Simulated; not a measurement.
# 2 NH3 + 4 C2H6 in a periodic box: molecular dynamics, part 2 of 2

Aim: see how the packed molecules move, order and perhaps react. The start is relaxed first. Runs: 240 steps of 0.5 fs under a Langevin thermostat at 250 K; 200 steps of 2 fs under a Langevin thermostat at 250 K. The molecules were packed at random to 0.575 g/cm³.

DFT PBE+D3(BJ), plane waves, PAW, scalar-relativistic, no spin polarisation. The steps go on from the part before.

## 8. Run 2

200 steps of 2 fs under a Langevin thermostat at 250 K, starting from the last frame of an earlier run, with new velocities.

Contents of input.yaml:

```yaml
accuracy: low
crystal:
  lattice:
    - [7.640321, 0.0, 0.0]
    - [0.0, 7.640321, 0.0]
    - [0.0, 0.0, 7.640321]
  atoms:
    - { symbol: "N", position: [0.74449291, 0.23451693, 0.7635086] }
    - { symbol: H, position: [0.87842337, 0.23136617, 0.74111191] }
    - { symbol: H, position: [0.70233732, 0.33043026, 0.84771727] }
    - { symbol: H, position: [0.70988525, 0.11729978, 0.8215901] }
    - { symbol: "N", position: [0.63088956, 0.84727416, 0.60304655] }
    - { symbol: H, position: [0.57171762, 0.96877929, 0.61177255] }
    - { symbol: H, position: [0.7176893, 0.85069551, 0.50336189] }
    - { symbol: H, position: [0.52938768, 0.77131658, 0.55760849] }
    - { symbol: C, position: [0.23612187, 0.25673842, 0.55503866] }
    - { symbol: C, position: [0.06553473, 0.28453531, 0.45417779] }
    - { symbol: H, position: [0.20289714, 0.24570574, 0.69385161] }
    - { symbol: H, position: [0.31755877, 0.14422441, 0.52475972] }
    - { symbol: H, position: [0.3294571, 0.36681591, 0.55265248] }
    - { symbol: H, position: [0.09078983, 0.28348342, 0.30979274] }
    - { symbol: H, position: [-0.03547596, 0.17941347, 0.47246908] }
    - { symbol: H, position: [0.01617556, 0.4162837, 0.4870558] }
    - { symbol: C, position: [0.81254443, 0.7293993, 0.05179943] }
    - { symbol: C, position: [0.96755192, 0.62885779, 0.13959372] }
    - { symbol: H, position: [0.83726208, 0.87296002, 0.03854312] }
    - { symbol: H, position: [0.78616554, 0.68662313, -0.07586739] }
    - { symbol: H, position: [0.68884151, 0.71077957, 0.12538268] }
    - { symbol: H, position: [0.95881409, 0.49164629, 0.10190848] }
    - { symbol: H, position: [1.11122317, 0.67459508, 0.11216332] }
    - { symbol: H, position: [0.94336089, 0.64537343, 0.28048044] }
    - { symbol: C, position: [0.42603197, 0.41315228, 0.14244592] }
    - { symbol: C, position: [0.35871433, 0.38558254, -0.03782214] }
    - { symbol: H, position: [0.37272984, 0.53060739, 0.20765603] }
    - { symbol: H, position: [0.4032285, 0.31162808, 0.23748919] }
    - { symbol: H, position: [0.56587698, 0.42920024, 0.149382] }
    - { symbol: H, position: [0.40230273, 0.26046777, -0.09542242] }
    - { symbol: H, position: [0.218824, 0.3908145, -0.03637612] }
    - { symbol: H, position: [0.40789274, 0.47819335, -0.14160847] }
    - { symbol: C, position: [0.14756815, 0.70261747, 0.61001285] }
    - { symbol: C, position: [0.12488247, 0.8658895, 0.50610507] }
    - { symbol: H, position: [0.02987148, 0.68162606, 0.69333846] }
    - { symbol: H, position: [0.17528378, 0.60039624, 0.52230202] }
    - { symbol: H, position: [0.25577932, 0.7213881, 0.70269053] }
    - { symbol: H, position: [0.23895348, 0.91029071, 0.43334763] }
    - { symbol: H, position: [-0.00020275, 0.86310203, 0.43049652] }
    - { symbol: H, position: [0.10223165, 0.97353516, 0.60402079] }
basis:
  ecutwfc: 420.0
kpoints:
  mp_grid: { grid: [1, 1, 1] }
hamiltonian:
  xc: pbe
  dispersion: d3bj
scf:
  occupations: { method: fermi_dirac, width: 0.02 }
  lower_state_search: "off"
md:
  timestep: 2.0
  n_steps: 200
  ensemble: nvt_langevin
  temperature: 250.0
  initial_velocities: maxwell_boltzmann
  seed: 452833
  friction: 0.02
```

On the command line:

```console
> dft run input.yaml --threads 1 --pin off --max-ram 3072MiB --backend cpu --events-out ev --progress --plain --runs-dir out
```

The program printed, cut to the lines that bear on the results:

```text
Warning: md: disabling space-group detection — thermal motion breaks the input geometry's symmetry, so no spatial operation reduces the k-mesh or symmetrises the density; time reversal is kept, so that k and −k are solved as one point where they differ and the mesh holds both, and exact [...]
Warning: RAYON_NUM_THREADS=1 ignored (pool sized by the plan → 1); use --threads N
[...]
Pseudopotentials: kind: paw
Pseudopotential: N, paw, valence charge 5, recommended cutoff 420 eV (normal), N.paw
Pseudopotential: H, paw, valence charge 1, recommended cutoff 420 eV (normal), H.paw
Pseudopotential: C, paw, valence charge 4, recommended cutoff 420 eV (normal), C.paw
Functional definition: PBE
[...]
Crystal: 40 atoms, lattice volume = 446.000 Å³
Basis set: ecut = 420 eV, 8733 PW (Γ), exchange–correlation on 108×108×108 points (8 copies of the dense FFT grid, shifted against one another)
Bands: 76, of which v1, the nominal top of the filled ones, is band 36 counted from 1 (35 counted from 0)
Symmetry: 1 space group operations
k-points: 1
[...]
SCF iter   1: F=—  HF=-3260.944919 eV  |F-HF|=—  |Δ(HF+E_count)|=         —  Δρ=3.25e-3  dr2=9.35e-2  ethr=1.77e-3  ⟨swp⟩=6.0  Hψ=370  notcnv=0  defer=11
[...]
md step     0: t =     0.00 fs  T =   243.8 K  F+E_penalty+E_count = -3260.93875705 eV  E_kin = 1.260285 eV  (8 SCF iters)
[...]
md step     6: t =    12.00 fs  T =   225.5 K  F+E_penalty+E_count = -3260.88205177 eV  E_kin = 1.166083 eV  (8 SCF iters, 3 dispersion substeps)
md step     7: t =    14.00 fs  T =   222.2 K  F+E_penalty+E_count = -3260.90304449 eV  E_kin = 1.148724 eV  (8 SCF iters, 3 dispersion substeps)
```

## 9. The output, continued: dynamics from the last frame of the run before

The log, continued, cut to the lines that bear on the results:

```text
md step     8: t =    16.00 fs  T =   261.2 K  F+E_penalty+E_count = -3260.95284952 eV  E_kin = 1.350317 eV  (8 SCF iters, 3 dispersion substeps)
[...]
md step    23: t =    46.00 fs  T =   239.5 K  F+E_penalty+E_count = -3260.85007123 eV  E_kin = 1.238456 eV  (9 SCF iters, 3 dispersion substeps)
[...]
md step    38: t =    76.00 fs  T =   204.5 K  F+E_penalty+E_count = -3260.79867904 eV  E_kin = 1.057179 eV  (8 SCF iters, 3 dispersion substeps)
[...]
md step    53: t =   106.00 fs  T =   256.3 K  F+E_penalty+E_count = -3261.20857347 eV  E_kin = 1.324977 eV  (8 SCF iters, 3 dispersion substeps)
[...]
md step    67: t =   134.00 fs  T =   199.7 K  F+E_penalty+E_count = -3260.95432055 eV  E_kin = 1.032784 eV  (8 SCF iters, 3 dispersion substeps)
[...]
md step    68: t =   136.00 fs  T =   184.0 K  F+E_penalty+E_count = -3260.95958895 eV  E_kin = 0.951504 eV  (8 SCF iters, 3 dispersion substeps)
[...]
--- Forces (eV/Å), atoms counted from 1 ---
  atom   1  N     -0.15204280    -1.12532230    -1.16297628
  atom   2  H     -0.88054784     1.37437887     1.14368788
  atom   3  H      0.41326721     0.18386580     0.13961496
  atom   4  H      0.31982851    -0.46055144     0.12095947
  atom   5  N      1.95680628     2.72743110     0.02405326
  atom   6  H     -1.29352586    -1.76986375     0.82820517
  atom   7  H      0.06345962    -0.82244226    -0.53643495
  atom   8  H     -0.82647937    -0.16227842    -0.38195964
[...]
--- MD trajectory: 200 steps, t = 0.0 → 400.0 fs ---
  final state: T = 208.6 K   F+E_penalty+E_count = -3261.04384695 eV   E_kin = 1.078766 eV
```

Wall time 7.2 min (1 thread of Arm Neoverse V2, shared host); peak memory 0.44 GiB.

## 10. Frames and traces

One step in 11; energies are changes from step 0; msd is the mean square displacement from the start, the centre of mass held:

```csv
time (fs),T (K),potential energy change (meV/atom),msd H (Å²),msd C (Å²),msd N (Å²)
0.0,244,0.0,0.000,0.000,0.000
22.0,232,6.1,0.072,0.013,0.022
44.0,288,-3.2,0.227,0.051,0.071
66.0,228,5.6,0.488,0.102,0.127
88.0,203,6.4,0.658,0.130,0.165
110.0,239,-2.7,0.801,0.138,0.161
132.0,207,-2.3,0.948,0.159,0.162
154.0,195,-5.6,1.072,0.184,0.176
176.0,214,-2.2,1.117,0.187,0.177
198.0,252,-9.7,1.247,0.223,0.167
220.0,234,0.6,1.415,0.276,0.183
242.0,276,0.7,1.628,0.354,0.213
264.0,249,8.1,1.849,0.434,0.246
286.0,274,-1.8,2.018,0.495,0.302
308.0,231,4.6,2.142,0.494,0.339
330.0,217,6.0,2.032,0.497,0.395
352.0,226,1.0,1.913,0.446,0.416
374.0,204,-6.6,1.779,0.450,0.428
396.0,187,-0.9,1.687,0.447,0.421
400.0,209,-2.6,1.646,0.445,0.418
```

time (fs), T (K) and a bar:
```
      0.0        244 ###################
     18.0        228 ##############
     34.0        251 #####################
     52.0        262 ########################
     70.0        225 #############
     86.0        248 ####################
    104.0        224 #############
    122.0        248 ####################
    140.0        204 ########
    156.0        188 ###
    174.0        211 ##########
    192.0        189 ###
    208.0        212 ##########
    226.0        254 ######################
    244.0        283 ##############################
    260.0        266 #########################
    278.0        243 ###################
    296.0        262 ########################
    314.0        211 ##########
    330.0        217 ###########
    348.0        233 ################
    366.0        191 ####
    382.0        177 
    400.0        209 #########
```

Pair distribution over the second half of the run:

```csv
r (Å),g H–H,g H–C,g C–C
0.68,0.00,0.00,0.00
0.84,0.00,0.00,0.00
1.00,0.00,7.26,0.00
1.16,0.00,11.15,0.00
1.32,0.00,0.00,0.00
1.48,0.18,0.00,9.37
1.64,1.93,0.00,4.17
1.80,2.97,0.00,0.00
1.96,0.49,0.12,0.00
2.12,0.40,2.66,0.00
2.28,0.68,1.87,0.00
2.44,1.29,0.11,0.00
2.60,1.50,0.36,0.00
2.76,0.88,0.56,0.00
2.92,0.77,0.88,0.00
3.08,1.25,0.89,0.00
3.24,0.92,1.01,0.13
3.40,0.86,0.91,0.95
3.56,0.93,0.90,1.32
3.72,1.05,0.85,3.09
```

First peaks of g(r) (not always the tallest), and, where a minimum follows, the mean number of second-named atoms round a first-named one up to the next minimum:

```csv
pair,peak (Å),height,minimum (Å),neighbours
H–H,1.72,3.1,2.04,2.3
H–C,1.08,16.4,1.32,0.8
C–C,1.56,10.9,1.80,1.0
```

Maxima of the velocity power spectrum (cm⁻¹, relative height; resolution about 170 cm⁻¹): 850 (37), 1190 (80), 1480 (81), 3190 (79).

## 11. Frames from the trajectory

Positions (Å) and forces (eV/Å):

```xyz
40
Lattice="7.640 0.000 0.000 0.000 7.640 0.000 0.000 0.000 7.640" Properties=species:S:1:pos:R:3:forces:R:3 pbc="T T T" time_fs=200.0 T=240 dE=-0.3524
N     5.457    2.157    5.658    2.234    0.503   -1.073
H     5.235    3.142    5.736    0.053    0.552   -0.213
H     4.955    1.771    6.411   -0.578   -1.042    1.408
H     6.500    2.096    5.863   -1.632   -0.033   -0.131
N     4.951    6.535    4.776    0.000   -0.467    0.327
H     5.919    6.830    4.787    0.227    0.103    0.133
H     4.902    5.856    4.018   -0.271    0.067   -0.110
H     4.437    7.365    4.521   -0.372    0.333   -0.294
C     1.655    1.828    4.462    0.691    1.462    0.292
C     0.722    1.999    3.264    0.729   -0.663    0.260
H     1.290    2.249    5.425   -0.301   -0.274   -0.435
H     1.875    0.791    4.623    0.215   -0.784    0.141
H     2.641    2.371    4.356   -0.755   -0.571   -0.255
H     1.233    1.710    2.348    0.207   -0.344   -0.257
H    -0.152    1.359    3.355   -0.388    0.005    0.040
H     0.430    3.007    3.069   -0.454    1.030    0.183
C     6.118    5.900    0.803   -0.206   -0.436   -0.760
C     7.142    4.686    0.723   -1.128    1.626    1.264
H     5.462    5.924    1.719    0.926   -0.102   -0.522
H     6.721    6.833    0.730   -0.525   -0.228    0.135
H     5.393    5.889   -0.060    0.653    0.006    0.537
H     7.476    4.487   -0.277    0.024   -0.120   -0.743
H     8.009    5.023    1.302    0.180   -0.428    0.089
H     6.711    3.793    1.176    0.104   -0.236   -0.018
C     3.773    3.142    1.371   -1.552    0.884   -0.049
C     2.838    2.894    0.151    0.679    0.479    0.252
H     3.712    4.220    1.670    0.186   -0.539   -0.264
H     3.400    2.590    2.248    0.238   -0.093   -0.201
H     4.796    2.899    1.176    0.805   -0.298   -0.108
H     2.750    1.838   -0.066   -0.120   -0.669    0.061
H     1.842    3.271    0.410    0.002    0.035   -0.342
H     3.204    3.333   -0.809   -0.278    0.191    0.725
C     1.529    5.302    4.944    0.639   -0.689    1.122
C     0.500    6.084    4.179   -1.386    0.808   -0.932
H     1.050    4.781    5.832    0.427    0.643   -0.704
H     1.951    4.437    4.355   -0.197    0.958    0.256
H     2.374    5.935    5.365   -0.721   -0.684   -0.584
H     0.752    6.388    3.136    0.520    0.077    0.609
H    -0.412    5.501    3.965    0.175   -0.357    0.282
H     0.070    7.009    4.673    0.948   -0.705   -0.121
40
Lattice="7.640 0.000 0.000 0.000 7.640 0.000 0.000 0.000 7.640" Properties=species:S:1:pos:R:3:forces:R:3 pbc="T T T" time_fs=400.0 T=209 dE=-0.1051
N     5.909    2.402    5.591   -0.152   -1.125   -1.163
H     5.478    3.005    6.234   -0.880    1.374    1.144
H     5.139    1.797    5.257    0.413    0.184    0.140
H     6.494    1.824    6.180    0.320   -0.461    0.121
N     4.587    6.281    5.126    1.957    2.727    0.024
H     5.161    7.054    4.636   -1.294   -1.770    0.828
H     4.928    5.387    4.859    0.064   -0.822   -0.536
H     3.613    6.435    4.984   -0.827   -0.162   -0.382
C     1.541    1.761    4.333    1.302   -0.923    1.395
C     0.559    2.440    3.449   -0.127    1.772   -0.083
H     1.665    2.214    5.352   -0.186    0.190   -0.649
H     1.195    0.738    4.590    0.088    0.246   -0.293
H     2.585    1.643    3.952   -0.560    0.129   -0.095
H     0.302    1.875    2.570    0.227   -0.256   -0.812
H    -0.367    2.531    3.996   -0.520    0.099    0.296
H     0.804    3.522    3.180    0.052   -1.274    0.068
C     6.385    6.015    0.777    1.010    0.035   -1.687
C     7.019    4.605    0.607    0.028    1.117   -0.420
H     6.192    6.321    1.773    0.084    0.053    1.417
H     7.057    6.782    0.325   -0.218   -0.255    0.222
H     5.447    6.137    0.253   -0.491   -0.224   -0.433
H     7.005    4.281   -0.472   -0.104    0.263    0.984
H     8.083    4.668    0.928   -0.559   -0.371   -0.038
H     6.447    3.917    1.221    0.135   -0.558    0.132
C     3.636    3.466    1.878    1.208   -1.155   -0.638
C     3.127    3.093    0.494   -0.513   -0.950    0.533
H     4.311    4.329    1.817   -0.250    0.139    0.178
H     2.798    3.633    2.516   -0.458    0.320    0.844
H     4.255    2.610    2.259   -0.435    0.582    0.070
H     2.472    2.191    0.488    0.490    0.108    0.281
H     2.451    3.846    0.137   -0.054    0.832   -0.700
H     3.966    2.881   -0.159    0.043    0.149   -0.529
C     1.258    5.354    5.461    0.505   -0.220   -0.308
C     0.190    5.992    4.550    2.390   -0.676   -1.269
H     0.918    4.557    6.121   -0.336   -0.255   -0.246
H     2.101    4.892    4.839   -0.872    0.719    0.705
H     1.649    6.089    6.179    0.331    0.140   -0.281
H     0.787    6.633    3.854   -0.558   -0.195    0.170
H    -0.255    5.227    3.899   -0.377    0.126    0.234
H    -0.508    6.637    5.021   -0.877    0.351    0.774
```

Reading of run 2. Against a set 250 K the second half averages 232 K with a spread of 29 K (in equilibrium 40 atoms would scatter by about 32 K, over a far longer run). A step of 2 fs is long for atoms as light as 1 u, and this run prints no conserved energy by which to check it. Over the second half H atoms stand 1.3 Å (root mean square) from where they began, and the farthest move is 2.6 Å.

## 12. Summary of results

This closing draws on all 2 parts.

| quantity | value |
| --- | --- |
| relaxation of the start | 1 moves, 0.377 eV lower |
| run 1: length | 240 steps of 0.5 fs |
| run 1: temperature, first and last step | 244 and 188 K |
| run 1: temperature, second half | mean 215 K, from 177 to 259 K |
| run 1: potential energy, second half | +13 meV/atom from this run's first step |
| run 1: mean square displacement, second half | H 0.508, C 0.078, N 0.033 Å² |
| run 2: length | 200 steps of 2 fs |
| run 2: temperature, first and last step | 244 and 209 K |
| run 2: temperature, second half | mean 232 K, from 177 to 322 K |
| run 2: potential energy, second half | +2 meV/atom from this run's first step |
| run 2: mean square displacement, second half | H 1.8, C 0.421, N 0.315 Å² |

What this shows: Mean temperatures of the second halves: 215 K, 232 K. In the last run: over the second half H atoms stand 1.3 Å (root mean square) from where they began, and the farthest move is 2.6 Å. A run of 400 fs with 40 atoms shows the motion but fixes no equilibrium value. The nuclei move classically, without zero-point motion, which matters most for hydrogen. The settings are cheap ones for dynamics (low accuracy level or one k-point).
